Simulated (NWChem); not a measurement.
**BH2O2F (SMILES OB(O)F): MP2/6-31G(d) (spherical functions)**

What is the vertical ionisation energy of BH2O2F at MP2/6-31G* (spherical functions)? 

The calculation is run with NWChem 7.3.0.

## 1. The system as given

BH2O2F: 6 atoms, total charge 0, spin state singlet. As SMILES, `OB(O)F`. The shape is that of a PBE0-D4/def2-TZVP optimisation. This is one conformer, not always the lowest.

Bond lengths: O1–B2 1.360 Å, B2–O3 1.352 Å, B2–F4 1.333 Å, O1–H5 0.960 Å, O3–H6 0.960 Å. Angles: O1–B2–O3 121.6°, O1–B2–F4 120.5°, O3–B2–F4 117.9°, B2–O1–H5 113.1°, B2–O3–H6 112.5°.

## 2. A single-point energy at MP2/6-31G(d) (spherical functions)

bfh2o2.nw reads:

```
start bfh2o2
title "BFH2O2 energy"
memory stack 880 mb heap 220 mb global 1100 mb
charge 0

geometry noautosym nocenter noautoz
  O    -0.477500    0.971000   -0.208400
  B    -0.023800   -0.307500   -0.106500
  O     0.989400   -0.635200    0.726100
  F    -0.573100   -1.280600   -0.833200
  H    -1.198900    1.066100   -0.834300
  H     1.326000    0.122200    1.210000
end

basis spherical bse
  * library 6-31G*
end

scf
  thresh 1e-08
  maxiter 80
  print low
end

mp2
  freeze core 4
  tight
end

task mp2
```

On the command line:

```
$ nwchem bfh2o2.nw > bfh2o2.out
```

Standard output:

```text
[...]
  functions       =    60
[...]
  wavefunction    = RHF
[...]
         Total SCF energy =   -275.183219279760
      One-electron energy =   -608.651756940386
      Two-electron energy =    218.969976197137
 Nuclear repulsion energy =    114.498561463488
        Time for solution =      4.0s
[...]
          Total MP2 energy          -275.776896567839
[...]
```

It took 5.7 s on 1 thread of Intel Xeon Platinum 8375C at 2.90GHz (Ice Lake), shared host; peak memory 0.14 GiB.

## 3. The doublet cation at the same level

bfh2o2.xyz reads:

```xyz
6
BFH2O2
O     -0.477500     0.971000    -0.208400
B     -0.023800    -0.307500    -0.106500
O      0.989400    -0.635200     0.726100
F     -0.573100    -1.280600    -0.833200
H     -1.198900     1.066100    -0.834300
H      1.326000     0.122200     1.210000
```

bfh2o2.nw reads:

```
start bfh2o2
title "BFH2O2"
memory total 2200 mb
charge 1
geometry noautosym nocenter noautoz
 load bfh2o2.xyz
end
basis spherical bse
 * library 6-31G*
end
scf
 doublet
 uhf
 thresh 1e-08
 maxiter 80
 noprint "final vectors analysis"
end
mp2
 freeze core 4
 tight
end
task mp2 energy
```

On the command line:

```
$ nwchem bfh2o2.nw > bfh2o2.out
```

Standard output:

```text
[...]
  functions       =    60
[...]
  wavefunction    = UHF
[...]
         Total SCF energy =   -274.754814802361
      One electron energy =   -598.514586403378
      Two electron energy =    209.261210137529
 Nuclear repulsion energy =    114.498561463488
                       Sz =      0.5000
                 Sz(Sz+1) =      0.7500
                      S^2 =      0.7616
[...]
          Total MP2 energy          -275.306161890265
[...]
```

Wall time 20 s (1 thread of Intel Xeon Platinum 8375C at 2.90GHz (Ice Lake), shared host); peak memory 0.14 GiB.

## 4. What came out

Level: MP2/6-31G* (spherical functions), 4 core orbitals frozen.

| quantity | value |
| --- | --- |
| singlet BH2O2F: total energy | -275.77690 Eh |
| singlet BH2O2F: correlation energy (4 core orbitals frozen) | -593.7 mEh |
| doublet cation: total energy | -275.30616 Eh |
| doublet cation: correlation energy (4 core orbitals frozen) | -551.3 mEh |
| doublet cation: ⟨S²⟩ of the reference determinant | 0.762 |
| vertical ionisation energy (to the doublet cation) | 12.809 eV |

In words: Removing an electron at fixed nuclei costs 12.81 eV (1236 kJ/mol).
